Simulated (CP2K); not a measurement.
# BLYP-D3(BJ)/DZVP-MOLOPT-SR-GTH (core potential) run of GeN2H4 (SMILES [NH2][Ge][NH2]), part 2 of 2

CP2K 2026.2. The steps go on from the part before.

## Step 3: The doublet cation

calc.inp

```
&FORCE_EVAL
  METHOD Quickstep
  &DFT
    BASIS_SET_FILE_NAME BASIS_MOLOPT
    POTENTIAL_FILE_NAME GTH_POTENTIALS
    CHARGE 1
    MULTIPLICITY 2
    UKS T
    &QS
      METHOD GPW
      EPS_DEFAULT 1.0E-10
    &END QS
    &MGRID
      CUTOFF 400
      REL_CUTOFF 50
      NGRIDS 4
    &END MGRID
    ! no periodic images
    &POISSON
      PERIODIC NONE
      POISSON_SOLVER MULTIPOLE
    &END POISSON
    ! SCF settings
    &SCF
      SCF_GUESS ATOMIC
      EPS_SCF 1.0E-06
      MAX_SCF 50
      &OT
        MINIMIZER DIIS
        PRECONDITIONER FULL_ALL
      &END OT
      &OUTER_SCF
        EPS_SCF 1.0E-06
        MAX_SCF 5
      &END OUTER_SCF
    &END SCF
    &XC
      &XC_FUNCTIONAL BLYP
      &END XC_FUNCTIONAL
      &VDW_POTENTIAL
        POTENTIAL_TYPE PAIR_POTENTIAL
        &PAIR_POTENTIAL
          TYPE DFTD3(BJ)
          PARAMETER_FILE_NAME dftd3.dat
          REFERENCE_FUNCTIONAL BLYP
          R_CUTOFF 15
        &END PAIR_POTENTIAL
      &END VDW_POTENTIAL
    &END XC
    ! extra output
    &PRINT
      &MOMENTS
        PERIODIC F
        REFERENCE COM
        MAX_MOMENT 1
      &END MOMENTS
      &MO_CUBES
        NLUMO 3
        NHOMO -1
        WRITE_CUBE F
      &END MO_CUBES
      &HIRSHFELD OFF
      &END HIRSHFELD
    &END PRINT
  &END DFT
  &SUBSYS
    &CELL
      ABC 11 9.3 9.3
      PERIODIC NONE
    &END CELL
    &COORD
      UNIT bohr
      N     -2.2293099     0.1740438    -1.2923837
      Ge    -0.1317139    -2.3387251    -0.1936969
      N      2.2576558    -0.3118048     1.2566679
      H     -3.8359551    -0.2343260    -2.2230738
      H     -1.9800550     2.0497859    -1.0707188
      H      2.2517977     1.5920943     1.3269657
      H      3.7832317    -1.0595694     2.1098792
    &END COORD
    &TOPOLOGY
      &CENTER_COORDINATES
      &END CENTER_COORDINATES
    &END TOPOLOGY
    &KIND N
      BASIS_SET DZVP-MOLOPT-SR-GTH-q5
      POTENTIAL GTH-BLYP-q5
    &END KIND
    &KIND Ge
      BASIS_SET DZVP-MOLOPT-SR-GTH-q4
      POTENTIAL GTH-BLYP-q4
    &END KIND
    &KIND H
      BASIS_SET DZVP-MOLOPT-SR-GTH-q1
      POTENTIAL GTH-BLYP-q1
    &END KIND
  &END SUBSYS
&END FORCE_EVAL

&GLOBAL
  PROJECT_NAME calc
  RUN_TYPE ENERGY
  PRINT_LEVEL MEDIUM
&END GLOBAL
```

Run with:

```bash
$ OMP_NUM_THREADS=1 cp2k.psmp -i calc.inp > calc.out 2>&1
```

What it wrote:

```text
CP2K| version string:                                       CP2K version 2026.2
 CP2K| Input file name                                                  calc.inp

 GLOBAL| Basis set file name                                        BASIS_MOLOPT
 GLOBAL| Potential file name                                      GTH_POTENTIALS
 GLOBAL| Coordinate file name                                      __STD_INPUT__
 GLOBAL| Method name                                                        CP2K
 GLOBAL| Project name                                                       calc
 GLOBAL| Run type                                                         ENERGY
 GLOBAL| FFT library                                                       FFTW3
 GLOBAL| Diagonalization library                                       ScaLAPACK
 GLOBAL| Global print level                                               MEDIUM
 GLOBAL| Total number of message passing processes                             1
 GLOBAL| Number of threads for this process                                    1
 GLOBAL| CPU model name                                                  UNKNOWN

 CELL| Volume [angstrom^3]:                                           951.390000
 CELL| Vector a [angstrom]:      11.000     0.000     0.000   |a| =    11.000000
 CELL| Vector b [angstrom]:       0.000     9.300     0.000   |b| =     9.300000
 CELL| Vector c [angstrom]:       0.000     0.000     9.300   |c| =     9.300000
 CELL| Angle (b,c), alpha [degree]:                                    90.000000
 CELL| Angle (a,c), beta  [degree]:                                    90.000000
 CELL| Angle (a,b), gamma [degree]:                                    90.000000
 CELL| Numerically orthorhombic:                                             YES
 CELL| Periodicity                                                          NONE

 GENERATE|  Preliminary Number of Bonds generated:                             0
 GENERATE|  Achieved consistency in connectivity generation.

 PW_GRID| Information for grid number                                          1
 PW_GRID| Cutoff [a.u.]                                                     26.3
 PW_GRID| spherical cutoff:                                                   NO
 PW_GRID|   Bounds   1              0      49                Points:          50
 PW_GRID|   Bounds   2              0      49                Points:          50
 PW_GRID|   Bounds   3              0      49                Points:          50
 PW_GRID| Volume element (a.u.^3)  0.5136E-01     Volume (a.u.^3)      6420.2980
 PW_GRID| Grid span                                                    HALFSPACE

 DFT| Spin unrestricted (spin-polarized) Kohn-Sham calculation               UKS
 DFT| Multiplicity                                                             2
 DFT| Number of spin states                                                    2
 DFT| Charge                                                                   1
 DFT| Self-interaction correction (SIC)                                       NO
 DFT| Cutoffs: density                                              1.000000E-10
 DFT|          gradient                                             1.000000E-10
 DFT|          tau                                                  1.000000E-10
 DFT|          cutoff_smoothing_range                               0.000000E+00
 DFT| XC density smoothing                                                  NONE
 DFT| XC derivatives                                                          PW

 FUNCTIONAL| BECKE88:
 FUNCTIONAL| LYP:

 vdW POTENTIAL|                                                   Pair Potential
 vdW POTENTIAL|          DFT-D3 (Version 3.1)
 vdW POTENTIAL|          Potential Form: S. Grimme et al, JCP 132: 154104 (2010)
 vdW POTENTIAL|          BJ Damping: S. Grimme et al, JCC 32: 1456 (2011)
 vdW POTENTIAL|          Cutoff Radius [Bohr]:                             28.35
 vdW POTENTIAL|          s6 Scaling Factor:                               1.0000
 vdW POTENTIAL|          a1 Damping Factor:                               0.4298
 vdW POTENTIAL|          s8 Scaling Factor:                               2.6996
 vdW POTENTIAL|          a2 Damping Factor:                               4.2359
 vdW POTENTIAL|          Cutoff for CN calculation:                   0.1000E-05

 QS| Method:                                                                 GPW
 QS| Density plane wave grid type                        NON-SPHERICAL FULLSPACE
 QS| Number of grid levels:                                                    4
 QS| Density cutoff [a.u.]:                                                200.0
 QS| Multi grid cutoff [a.u.]: 1) grid level                               200.0
 QS|                           2) grid level                                66.7
 QS|                           3) grid level                                22.2
 QS|                           4) grid level                                 7.4
 QS| Grid level progression factor:                                          3.0
 QS| Relative density cutoff [a.u.]:                                        25.0
 QS| Interaction thresholds: eps_pgf_orb:                                1.0E-05
 QS|                         eps_filter_matrix:                          0.0E+00
 QS|                         eps_core_charge:                            1.0E-12
 QS|                         eps_rho_gspace:                             1.0E-10
 QS|                         eps_rho_rspace:                             1.0E-10
 QS|                         eps_gvg_rspace:                             1.0E-05
[... 169 lines left out ...]
  Step     Update method      Time    Convergence         Total energy    Change
[... 3 lines left out ...]
  Decoupling Energy:                                               0.0853751349
[... 3 lines left out ...]
  Decoupling Energy:                                               0.0847933759
[... 3 lines left out ...]
  Decoupling Energy:                                               0.0849156908
[... 3 lines left out ...]
  Decoupling Energy:                                               0.0850300913
[... 3 lines left out ...]
  Decoupling Energy:                                               0.0850405124
[... 3 lines left out ...]
  Decoupling Energy:                                               0.0850500135
[... 3 lines left out ...]
  Decoupling Energy:                                               0.0850391068
[... 3 lines left out ...]
  Decoupling Energy:                                               0.0850550292
[... 3 lines left out ...]
  Decoupling Energy:                                               0.0850808320
[... 3 lines left out ...]
  Decoupling Energy:                                               0.0851069579
[... 3 lines left out ...]
  Decoupling Energy:                                               0.0851334917
[... 3 lines left out ...]
  Decoupling Energy:                                               0.0851484006
[... 3 lines left out ...]
  Decoupling Energy:                                               0.0851672400
[... 3 lines left out ...]
  Decoupling Energy:                                               0.0851807315
[... 3 lines left out ...]
  Decoupling Energy:                                               0.0851897681
[... 3 lines left out ...]
  Decoupling Energy:                                               0.0852002299
[... 3 lines left out ...]
  Decoupling Energy:                                               0.0852091651
[... 3 lines left out ...]
  Decoupling Energy:                                               0.0852159611
[... 3 lines left out ...]
  Decoupling Energy:                                               0.0852190054
[... 3 lines left out ...]
  Decoupling Energy:                                               0.0852194731
[... 3 lines left out ...]
  Decoupling Energy:                                               0.0852200047
[... 3 lines left out ...]
  Decoupling Energy:                                               0.0852205127
[... 3 lines left out ...]
  Decoupling Energy:                                               0.0852211817
[... 3 lines left out ...]
  Decoupling Energy:                                               0.0852223645
[... 3 lines left out ...]
  Decoupling Energy:                                               0.0852238332
[... 12 lines left out ...]
  Hartree energy:                                              26.76460024104803
[... 1 line left out ...]
  Dispersion energy:                                           -0.00972305844627
[... 3 lines left out ...]
  outer SCF iter =    1 RMS gradient =   0.11E-04 energy =        -25.8336454170
[... 14 lines left out ...]
  Decoupling Energy:                                               0.0852245697
[... 3 lines left out ...]
  Decoupling Energy:                                               0.0852248678
[... 3 lines left out ...]
  Decoupling Energy:                                               0.0852250650
[... 3 lines left out ...]
  Decoupling Energy:                                               0.0852260912
     7 OT DIIS     0.15E+00    1.6     0.00000719       -25.8336466325 -2.13E-07
  Decoupling Energy:                                               0.0852269241
     8 OT DIIS     0.15E+00    1.6     0.00000294       -25.8336467739 -1.41E-07
  Decoupling Energy:                                               0.0852270859
     9 OT DIIS     0.15E+00    1.6     0.00000171       -25.8336467835 -9.52E-09
  Decoupling Energy:                                               0.0852271710
    10 OT DIIS     0.15E+00    1.6     0.00000067       -25.8336467858 -2.37E-09

  *** SCF run converged in    10 steps ***

  Electronic density on regular grids:        -17.0000000000        0.0000000000
  Core density on regular grids:               17.9999999980       -0.0000000020
  Total charge density on r-space grids:        0.9999999980
  Total charge density g-space grids:           0.9999999980

  Overlap energy of the core charge distribution:               0.00000058556201
  Self energy of the core charge distribution:                -63.86306880930933
  Core Hamiltonian energy:                                     18.60099908071502
  Hartree energy:                                              26.76365989786809
  Exchange-correlation energy:                                 -7.32551448221697
  Dispersion energy:                                           -0.00972305844627

  Total energy:                                               -25.83364678582746

  outer SCF iter =    2 RMS gradient =   0.67E-06 energy =        -25.8336467858
  outer SCF loop converged in   2 iterations or   60 steps

  Integrated spin density:                                          1.0000000000
  Integrated absolute spin density:                                 1.1899898415
  Ideal and single determinant S**2 :                    0.750000       0.768874

 !-----------------------------------------------------------------------------!
                     Mulliken Population Analysis

 #  Atom  Element  Kind  Atomic population (alpha,beta) Net charge  Spin moment
       1     N        1         2.865306     2.307503    -0.172810     0.557803
       2     Ge       2         1.597091     1.677214     0.725695    -0.080123
       3     N        1         2.865154     2.308929    -0.174083     0.556225
       4     H        3         0.415024     0.423698     0.161279    -0.008674
       5     H        3         0.421109     0.429378     0.149513    -0.008269
       6     H        3         0.421230     0.429490     0.149280    -0.008260
       7     H        3         0.415085     0.423788     0.161127    -0.008703
 # Total charge and spin        9.000000     8.000000     1.000000     1.000000

 !-----------------------------------------------------------------------------!

 ELECTRIC/MAGNETIC MOMENTS
  Reference Point [Bohr]             10.33436187      7.31305275      8.70601809
  Charges
    Electronic=    -17.00000000    Core=    18.00000000    Total=     1.00000000
  Dipoles are based on the traditional operator.
  Dipole moment [Debye]
    X=  0.2134503E+00 Y=  0.3532129E+01 Z=  0.2752291E+00  Total=      3.5492606

  Eigenvalues of the occupied subspace spin            1
 ---------------------------------------------
      -1.03537346     -1.01355971     -0.72080309     -0.69535538
      -0.67929921     -0.59787231     -0.52312967     -0.49385264
      -0.44174879
 Fermi Energy [eV] :  -12.020596

  Eigenvalues of the occupied subspace spin            2
 ---------------------------------------------
      -1.01375457     -0.99034270     -0.71743917     -0.68902731
      -0.67261231     -0.58857246     -0.47470048     -0.43743453
 Fermi Energy [eV] :  -11.903199

  Using OT eigensolver for additional unoccupied orbitals spin            1
  Lowest Eigenvalues of the unoccupied subspace spin            1
 -----------------------------------------------------
 OT| Eigensolver reached convergence in 157 iterations
      -0.27112947     -0.18548562     -0.15016871

  Using OT eigensolver for additional unoccupied orbitals spin            2
  Lowest Eigenvalues of the unoccupied subspace spin            2
 -----------------------------------------------------
 OT| Eigensolver reached convergence in 221 iterations
      -0.43109741     -0.26221125     -0.18088182

 HOMO - LUMO gap [eV] :    4.642788
 HOMO - LUMO gap [eV] :    0.172442

 ENERGY| Total FORCE_EVAL ( QS ) energy [hartree]            -25.833646785827458

 MEMORY| Estimated peak process memory [MiB]                                1085

 -------------------------------------------------------------------------------
 ----                             MULTIGRID INFO                            ----
 -------------------------------------------------------------------------------
 count for grid        1:           8272          cutoff [a.u.]          200.00
 count for grid        2:           3902          cutoff [a.u.]           66.67
 count for grid        3:           2276          cutoff [a.u.]           22.22
 count for grid        4:            768          cutoff [a.u.]            7.41
 total gridlevel count  :          15218

 -------------------------------------------------------------------------------
 -                                                                             -
 -                                T I M I N G                                  -
 -                                                                             -
 -------------------------------------------------------------------------------
 SUBROUTINE                       CALLS  ASD         SELF TIME        TOTAL TIME
                                MAXIMUM       AVERAGE  MAXIMUM  AVERAGE  MAXIMUM
 CP2K                                 1  1.0    0.161    0.161   98.785   98.785
 qs_energies                          1  2.0    0.000    0.000   98.215   98.215
 scf_env_do_scf                       1  3.0    0.000    0.000   96.619   96.619
 scf_env_do_scf_inner_loop           60  4.0    0.004    0.004   93.727   93.727
 qs_ks_update_qs_env                 62  5.0    0.000    0.000   80.075   80.075
 rebuild_ks_matrix                   60  6.0    0.000    0.000   80.071   80.071
 qs_ks_build_kohn_sham_matrix        60  7.0    0.007    0.007   80.071   80.071
 qs_vxc_create                       60  8.0    0.001    0.001   62.800   62.800
 xc_vxc_pw_create                    60  9.0    1.115    1.115   62.799   62.799
 fft_wrap_pw1pw2                   1991 10.4    0.031    0.031   61.059   61.059
 fft_wrap_pw1pw2_200               1265 11.9    0.346    0.346   58.696   58.696
 xc_pw_derive                       720 11.0    0.007    0.007   37.330   37.330
 fft3d_s                           1992 12.4   36.177   36.177   36.189   36.189
 xc_rho_set_and_dset_create          60 10.0    3.707    3.707   33.286   33.286
 xc_pw_divergence                   120 10.0    0.003    0.003   27.638   27.638
 -------------------------------------------------------------------------------

 -------------------------------------------------------------------------------
```

Run time: 99 s. Hardware: 1 thread of Arm Neoverse V2, shared host; peak memory 1.1 GiB.

## Step 4: Results

The summary covers parts 1 to 2.

Level: BLYP-D3(BJ)/DZVP-MOLOPT-SR-GTH (core potential).

```
                                          quantity          value
                      singlet GeN2H4: total energy   -26.14643 Eh
                     singlet GeN2H4: dipole moment         0.96 D
                       singlet GeN2H4: HOMO energy       -5.26 eV
                       singlet GeN2H4: LUMO energy       -0.93 eV
                     singlet GeN2H4: HOMO–LUMO gap        4.34 eV
                 singlet GeN2H4: dispersion energy  -25.53 kJ/mol
                      doublet cation: total energy   -25.83365 Eh
doublet cation: HOMO energy (highest over α and β)      -11.90 eV
 doublet cation: LUMO energy (lowest over α and β)      -11.73 eV
                 doublet cation: dispersion energy  -25.53 kJ/mol
                              doublet cation: ⟨S²⟩          0.769
vertical ionisation energy (to the doublet cation)       8.511 eV
```

What this shows: The vertical ionisation energy comes to 8.51 eV (821 kJ/mol). The negative HOMO energy of the first species, 5.26 eV, lies 3.25 eV below that difference.
